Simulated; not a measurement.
# CH6N2OSi: single point in a Gaussian basis in Python

Program: an electronic-structure code through its Python package. Level of theory: PBE/def2-SVP. These are calculated values, not measurements.

## 1. Starting point

Bond lengths: N1–C2 1.257 Å, C2–O3 1.317 Å, O3–Si4 1.657 Å, Si4–N5 1.724 Å, N1–H6 1.097 Å, C2–H7 1.111 Å, Si4–H8 1.496 Å, Si4–H9 1.403 Å, N5–H10 1.054 Å, N5–H11 1.038 Å. Angles: N1–C2–O3 121.7°, N1–C2–H7 127.9°, O3–C2–H7 110.3°, C2–N1–H6 106.4°, C2–O3–Si4 130.7°, O3–Si4–N5 105.8°, O3–Si4–H8 109.2°, O3–Si4–H9 112.5°, N5–Si4–H8 107.0°, N5–Si4–H9 108.0°, H8–Si4–H9 113.8°, Si4–N5–H10 106.9°, Si4–N5–H11 108.8°, H10–N5–H11 102.5°.

The script reads ch6n2osi.xyz:

```xyz
11

N    -1.59850    0.78980    0.09520
C    -0.52350    1.41530    0.27570
O     0.64610    0.87320    0.00650
Si    1.02920   -0.57250   -0.70610
N     0.40370   -1.79230    0.33940
H    -2.40790    1.48200    0.35870
H    -0.38890    2.43650    0.69230
H     0.29540   -0.69030   -2.00460
H     2.41420   -0.76660   -0.81790
H     0.80520   -1.61090    1.29650
H    -0.60970   -1.62130    0.48480
```

## 2. The script

Contents of ch6n2osi_energy.py:

```python
"""Single point of CH6N2OSi in a Gaussian basis."""

from pathlib import Path
import argparse

import dft as az

parser = argparse.ArgumentParser(description="Single point of CH6N2OSi in a Gaussian basis.")
parser.add_argument("--basis", required=True, help="basis")
parser.add_argument("--xc", required=True, help="exchange-correlation functional")
args = parser.parse_args()


def main() -> None:
    system = az.Crystal.molecule_from_extxyz("ch6n2osi.xyz")

    calc = (
        system.calculation()
        .basis(gaussian=args.basis)
        .functional(args.xc)
        .orbitals()
    )
    done = calc.run(threads=1, runs_dir="runs")
    data = done.report

    print(f"E = {data['free_energy_ev']:.6f} eV = {data['free_energy_ev'] / 27.211386246:.7f} Ha")
    print("converged:", data["converged"], " doubts:", data["published_state_doubts"] or "none")

    state = data["mean_field"]["state"]
    print(f"mean field: {state['energy']['hartree']:.7f} Ha, <S^2> = {abs(state['spin_squared']):.4f}, stability: {state.get('stability', {}).get('kind')}")

    lines = Path(data["orbitals_path"]).read_text().splitlines()
    field_of = lambda key: [line.split("=")[1].strip() for line in lines if line.startswith(key)]
    orbitals = [(27.211386 * float(e), s, float(n)) for e, s, n in zip(field_of("Ene="), field_of("Spin="), field_of("Occup="))]
    homo = max(e for e, _, n in orbitals if n > 0.5)
    lumo = min(e for e, _, n in orbitals if n < 0.5)
    for e, spin, n in sorted(orbitals):
        if homo - 10 < e < lumo + 5:
            print(f"{spin:6s} {e:10.3f} eV  occupation {n:.0f}")


if __name__ == "__main__":
    main()
```

## 3. The input behind the calls

The engine receives this input:

```yaml
crystal:
  periodic: [false, false, false]
  atoms:
    - { symbol: "N", position_ang: [-1.5985, 0.7898, 0.0952] }
    - { symbol: C, position_ang: [-0.5235, 1.4153, 0.2757] }
    - { symbol: O, position_ang: [0.6461, 0.8732, 0.0065] }
    - { symbol: Si, position_ang: [1.0292, -0.5725, -0.7061] }
    - { symbol: "N", position_ang: [0.4037, -1.7923, 0.3394] }
    - { symbol: H, position_ang: [-2.4079, 1.482, 0.3587] }
    - { symbol: H, position_ang: [-0.3889, 2.4365, 0.6923] }
    - { symbol: H, position_ang: [0.2954, -0.6903, -2.0046] }
    - { symbol: H, position_ang: [2.4142, -0.7666, -0.8179] }
    - { symbol: H, position_ang: [0.8052, -1.6109, 1.2965] }
    - { symbol: H, position_ang: [-0.6097, -1.6213, 0.4848] }
basis:
  gaussian:
    orbitals: def2-SVP
hamiltonian:
  xc: pbe
output:
  orbitals: {}
```

## 4. Launch

Run with:

```
$ python ch6n2osi_energy.py --basis def2-SVP --xc PBE
```

What time and memory should one allow on 1 thread of Intel Xeon Platinum 8259CL at 2.50GHz (Skylake/Cascade Lake), shared host?

About 3.4 s, with a peak of 0.2 GiB.
